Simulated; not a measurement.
# Sr3SnO: the cost of one run

Method: DFT PBE, scalar-relativistic, plane waves, PAW.

1 further run of the same task is left out (set aside as unsound or not needed).

**1. The starting structure**

Symmetry: Pm-3m, No. 221, cubic system. The conventional cell has a = 5.174 Å, b = 5.174 Å, c = 5.174 Å, α = 90.00°, β = 90.00°, γ = 90.00°. Sr (site symmetry 4/mmm) has 2 O at 2.59 Å as nearest neighbours. Around Sn (site symmetry m-3m) lie 12 Sr at 3.66 Å. Around O (site symmetry m-3m) lie 6 Sr at 2.59 Å.

Structure file:

```xyz
5
Lattice="5.1738 0.0000 0.0000 0.0000 5.1738 0.0000 0.0000 0.0000 5.1738" Properties=species:S:1:pos:R:3 pbc="T T T"
Sr    0.0000    2.5869    2.5869
Sr    2.5869    0.0000    2.5869
Sr    2.5869    2.5869    0.0000
Sn    0.0000    0.0000    0.0000
O     2.5869    2.5869    2.5869
```

It is the end of an earlier relaxation with the same method, from a distorted copy of a database structure. At a tolerance of 0.05 Å it has space group Pm-3m (No. 221); it has 27.70 Å³/atom, an uncorrected energy of -1.51 eV/atom over the elements.

**2. Electronic structure at the relaxed geometry**

Contents of input.yaml:

```yaml
crystal:
  lattice:
    - [5.1737506349, 0.0, 0.0]
    - [0.0, 5.1737506349, 0.0]
    - [0.0, 0.0, 5.1737506349]
  atoms:
    - { symbol: Sr, position: [0.0, 0.5, 0.5] }
    - { symbol: Sr, position: [0.5, 0.0, 0.5] }
    - { symbol: Sr, position: [0.5, 0.5, 0.0] }
    - { symbol: Sn, position: [0.0, 0.0, 0.0] }
    - { symbol: O, position: [0.5, 0.5, 0.5] }
basis:
  ecutwfc: 420
kpoints:
  mp_grid: { grid: [8, 8, 8] }
  band_path:
    path:
      - [[0.0, 0.0, 0.0], [0.0, 0.5, 0.0], [0.5, 0.5, 0.0], [0.0, 0.0, 0.0], [0.5, 0.5, 0.5], [0.0, 0.5, 0.0]]
      - [[0.5, 0.5, 0.5], [0.5, 0.5, 0.0]]
    npoints: 14
hamiltonian:
  xc: pbe
scf:
  occupations: { method: gaussian, width: 0.1 }
  n_extra_bands: 12
output:
  forces: true
  stress: true
  eigenvalues: true
  populations: true
  dos: { projected: true, de: 0.02, nscf_kmesh: { grid: [10, 10, 10] } }
  bader: true
  write_density: true
  write_potential: true
  elf: true
  volumetric_format: npy
```

Started as:

```sh
$ dft run input.yaml --threads 1 --pin off --max-ram 2560MiB --backend cpu --events-out ev --progress --plain --runs-dir out
```

**Question.** How long does this run take on 1 thread of Arm Neoverse V1, shared host, and how much memory does it need?

About 58 s, with a peak of 0.51 GiB.
